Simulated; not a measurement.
Debugging a rigid scan of one bond length of C2H5IO, SMILES CC(O)I (the DFT code, driven from Python).

Input file `c2h5io.xyz`:
```text
9

C     0.25920    0.72550   -0.44750
C    -0.22770   -0.61420    0.00160
O    -0.09620   -0.70980    1.39830
I    -2.19170   -0.94710   -0.42850
H     0.08910    0.88710   -1.55760
H    -0.35540    1.57550    0.04770
H     1.29180    0.94060   -0.20890
H     0.43970   -1.36120   -0.47270
H     0.87980   -0.54280    1.65060
```

Run as a notebook:

**Cell 1**
```python
import dft as az
import matplotlib.pyplot as plt
import numpy as np
```

**Cell 2**
```python
geometry = az.Crystal.molecule_from_extxyz("c2h5io.xyz")

symbols = [site.symbol for site in geometry.cartesian_sites]
start = np.array([site.position_ang for site in geometry.cartesian_sites])
axis = (start[0] - start[1]) / np.linalg.norm(start[0] - start[1])
moving = [0, 4, 5, 6]
lengths, energies = [1.315, 1.375, 1.435, 1.495, 1.554, 1.614, 1.674, 1.764], []
for length in lengths:
    xyz = start.copy()
    xyz[moving] += (length - np.linalg.norm(start[0] - start[1])) * axis
    point = az.Crystal.molecule()
    for symbol, place in zip(symbols, xyz):
        point = point.atom(symbol, place.tolist())
    job = point.calculation().functional("r2scan0")
    summary = job.run(threads=1, pin="off").report
    energies.append(summary["free_energy_ev"])
    print(f"r = {length:6.3f} A  E = {energies[-1]:.5f} eV  <S^2> = {abs(summary['mean_field']['state']['spin_squared']):.3f}")
```
Output:
```text
Traceback (most recent call last):
  File "<cell 2>", line 15, in <module>
    summary = job.run(threads=1, pin="off").report
              ~~~~~~~^^^^^^^^^^^^^^^^^^^^^^
  ...
dft.RefusalError: crystal.periodic: [false, false, false] — plane waves serve no molecule in free space; run it in a periodic box (the manual's SCF settings, § Molecules in a box). Leave crystal.periodic out and type crystal.lattice, kpoints, scf.occupations.method, an open shell's moments and, for an ion, output.charged_corrections. Or set basis.gaussian
```

Why does it end like this?

The fault: no basis is stated. The change:

```diff
--- before
+++ after
@@
         point = point.atom(symbol, place.tolist())
-    job = point.calculation().functional("r2scan0")
+    job = point.calculation()
+    job = job.basis(gaussian="def2-SVP")
+    job = job.functional("r2scan0")
     summary = job.run(threads=1, pin="off").report
```

Notebook, run cell by cell (the value of a cell's last expression is shown):

(earlier cells as before)

In [2]:
```python
geometry = az.Crystal.molecule_from_extxyz("c2h5io.xyz")

symbols = [site.symbol for site in geometry.cartesian_sites]
start = np.array([site.position_ang for site in geometry.cartesian_sites])
axis = (start[0] - start[1]) / np.linalg.norm(start[0] - start[1])
moving = [0, 4, 5, 6]
lengths, energies = [1.315, 1.375, 1.435, 1.495, 1.554, 1.614, 1.674, 1.764], []
for length in lengths:
    xyz = start.copy()
    xyz[moving] += (length - np.linalg.norm(start[0] - start[1])) * axis
    point = az.Crystal.molecule()
    for symbol, place in zip(symbols, xyz):
        point = point.atom(symbol, place.tolist())
    job = point.calculation()
    job = job.basis(gaussian="def2-SVP")
    job = job.functional("r2scan0")
    summary = job.run(threads=1, pin="off").report
    energies.append(summary["free_energy_ev"])
    print(f"r = {length:6.3f} A  E = {energies[-1]:.5f} eV  <S^2> = {abs(summary['mean_field']['state']['spin_squared']):.3f}")
```
```text
r =  1.315 A  E = -12298.30306 eV  <S^2> = 0.000
r =  1.375 A  E = -12298.78034 eV  <S^2> = 0.000
r =  1.435 A  E = -12299.04026 eV  <S^2> = 0.000
r =  1.495 A  E = -12299.13948 eV  <S^2> = 0.000
r =  1.554 A  E = -12299.12210 eV  <S^2> = 0.000
r =  1.614 A  E = -12299.01990 eV  <S^2> = 0.000
r =  1.674 A  E = -12298.85726 eV  <S^2> = 0.000
r =  1.764 A  E = -12298.54008 eV  <S^2> = 0.000
```

In [3]:
```python
fit = np.polynomial.Polynomial.fit(lengths, np.array(energies) - min(energies), 4).convert()
roots = [r.real for r in fit.deriv().roots() if abs(r.imag) < 1e-9 and fit.deriv(2)(r.real) > 0]
r_e = min(roots, key=lambda r: abs(r - lengths[int(np.argmin(energies))]))
print(f"minimum of the fit at {r_e:.4f} A, force constant {fit.deriv(2)(r_e):.2f} eV/A^2")
plt.figure(figsize=(4.5, 3))
plt.plot(lengths, np.array(energies) - min(energies), "o-")
plt.xlabel("bond length (A)")
plt.ylabel("E - E(min) (eV)")
plt.tight_layout()
plt.savefig("scan.png", dpi=100)
```
```text
minimum of the fit at 1.5128 A, force constant 29.64 eV/A^2
```

What to keep in mind:
- Total energies depend on the basis set; only differences at equal settings carry meaning.
- The rest of the molecule is held rigid at a force-field or estimated start geometry, and the basis set is modest; single-reference methods fail as a bond breaks.
- def2 sets replace the cores of elements past krypton by effective core potentials.
- The orbitals are restricted, so S² is zero by construction.
- It ran for 53 s on 1 thread of Arm Neoverse V1, on a shared host, peak memory 0.31 GiB.
